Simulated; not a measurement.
# InAs (F-43m): relaxation of cell and ions

Program: an electronic-structure code, driven from Python. Level of theory: DFT r2SCAN, plane waves, PAW. These are calculated values, not measurements.

## Step 1: The system

Symmetry: F-43m, No. 216, cubic system. The conventional cell has a = 6.036 Å, b = 6.036 Å, c = 6.036 Å, α = 90.00°, β = 90.00°, γ = 90.00°. Around In (site symmetry -43m) lie 4 As at 2.61 Å. As (site symmetry -43m) is surrounded by 4 In at 2.61 Å.

The script holds or builds the structure itself.

## Step 2: The code

run_vcrelax.py reads:

```python
"""Relax cell and ions of InAs."""

from collections import defaultdict
from pathlib import Path
import warnings

import dft as az
from ase.data import atomic_numbers
import matplotlib.pyplot as plt
import numpy as np
import spglib

OCCUPATIONS = "fixed"
KMESH = (5, 5, 5)
XC = "r2scan"
FMAX = 0.01

def edges_and_angles(cell):
    cell = np.asarray(cell)
    a, b, c = np.linalg.norm(cell, axis=1)
    cosines = cell[1] @ cell[2] / (b * c), cell[0] @ cell[2] / (a * c), cell[0] @ cell[1] / (a * b)
    return (a, b, c, *np.degrees(np.arccos(cosines)))


def main() -> None:
    warnings.simplefilter("ignore", az.DeckWarning)

    lattice = az.Lattice.of(
        (0.0, 3.018, 3.018),
        (3.018, 0.0, 3.018),
        (3.018, 3.018, 0.0),
    )
    sites = [
        ("In", (0.0, 0.0, 0.0)),
        ("As", (0.25, 0.25, 0.25)),
    ]
    xtal = az.Crystal(lattice=lattice)
    for symbol, position in sites:
        xtal = xtal.atom(symbol, position)

    # only the volume may change
    model = xtal.calculation()
    model = model.occupations(OCCUPATIONS)
    model = model.pseudopotentials("paw").kpoints(mesh=KMESH)
    model = model.functional(XC).basis(20 * az.Ha)
    model = model.relax(force_tolerance=FMAX, max_steps=60, fix_cell=["shape"])
    model = model.density()
    model = model.potential()
    model = model.electron_localization_function()
    model = model.output_files(volumetric_format="npy")
    model = model.density_of_states(energy_step=0.05, method="smearing", broadening_width=0.15, projected=True)
    steps = []


    def follow(event):
        if event["event"] != "relax_step":
            return
        row = event["data"]
        steps.append(row)
        print(f"step {row['step']:3d}  E = {row['lagrangian_ev']:.5f} eV  largest force component = {row['allowed_force_max_ev_ang']:.4f} eV/A  P = {row['pressure_gpa']:.3f} GPa")


    res = model.session().plan(threads=1).execute(on_event=follow)
    data = res.report

    first, last = steps[0], steps[-1]
    symbols = [site.symbol for site in res.lattice.sites]
    print(f"energy gained {first['lagrangian_ev'] - last['lagrangian_ev']:.4f} eV in {len(steps) - 1} steps")
    for label, vectors in (("before", first["cell_ang"]), ("after", res.lattice.cell_ang)):
        print(label, "a b c (A) {:.4f} {:.4f} {:.4f}  angles {:.2f} {:.2f} {:.2f}".format(*edges_and_angles(vectors)), f" V = {abs(np.linalg.det(vectors)):.3f} A^3")
    print("final stress xx yy zz (GPa, compression positive):", np.round(np.diag(data["stress_gpa"]), 3) + 0.0)

    fig, (top, bottom) = plt.subplots(2, 1, sharex=True, figsize=(4.5, 4))
    top.plot([s["lagrangian_ev"] - last["lagrangian_ev"] for s in steps], "o-")
    top.set_ylabel("E - E(final) (eV)")
    bottom.semilogy([max(s["allowed_force_max_ev_ang"], 1e-6) for s in steps], "s-")
    bottom.set(xlabel="step", ylabel="largest force (eV/A)")
    fig.tight_layout()
    fig.savefig("relax.png", dpi=100)

    change = np.array(last["positions_ang"]) @ np.linalg.inv(last["cell_ang"]) - np.array(first["positions_ang"]) @ np.linalg.inv(first["cell_ang"])
    moved = np.linalg.norm(change @ np.array(last["cell_ang"]), axis=1)
    print("displacement within the cell, strain taken out (A):", " ".join(f"{s}:{d:.3f}" for s, d in zip(symbols, moved)))

    fractions = [site.position_frac for site in res.lattice.sites]
    numbers = [atomic_numbers[s] for s in symbols]
    for tolerance in (1e-3, 1e-2, 1e-1):
        print(f"space group at {tolerance} A:", spglib.get_spacegroup((res.lattice.cell_ang, fractions, numbers), symprec=tolerance))

    print("relaxed fractional positions")
    for site in res.lattice.sites:
        print(f"  {site.symbol:2s}", " ".join(f"{v % 1:8.5f}" for v in np.round(site.position_frac, 5)))

    n_atoms = len(data["lattice"]["sites"])
    print("F =", round(data["free_energy_ev"], 4), "eV for", n_atoms, "atoms")
    print("E(sigma -> 0) =", round(data["energy_sigma0_ev"], 4), "eV, TS =", round(data["entropy_ts_ev"], 5), "eV")
    print("closed by", data["closed_by"], "after", data["n_iterations"], "iterations")

    folder = Path(res.write_results("fields"))
    print("densities in e/A^3, potentials in eV, ELF without unit")
    for name in sorted(p.name for p in folder.glob("*.npy")):
        field = np.load(folder / name)
        print(f"{name:16s} {str(field.shape):16s} min {field.min():10.4f}  mean {field.mean():10.4f}  max {field.max():10.4f}")

    dos = res.density_of_states()
    energy = np.asarray(dos.energies_ev) - dos.fermi_ev
    projected = res.projected_density_of_states()
    by_shell = defaultdict(float)
    for site in projected.sites:
        for shell in site.shells:
            for part in shell.curves:
                by_shell[f"{site.species} {'spdf'[shell.l]}"] += np.sum(part.g_bin_mean_per_ev, axis=0)
    print("E - E_F  " + " ".join(f"{name:>7s}" for name in by_shell))
    for e in np.arange(-5, 5 + 0.1, 1.0):
        print(f"{e:7.1f}  " + " ".join(f"{np.interp(e, energy, curve):7.3f}" for curve in by_shell.values()))


if __name__ == "__main__":
    main()
```

## Step 3: The run

Launch:

```console
python run_vcrelax.py
```

Q: Estimate wall time and peak memory on 1 thread of Arm Neoverse N1, shared host.

About 40 s, with a peak of 0.63 GiB.
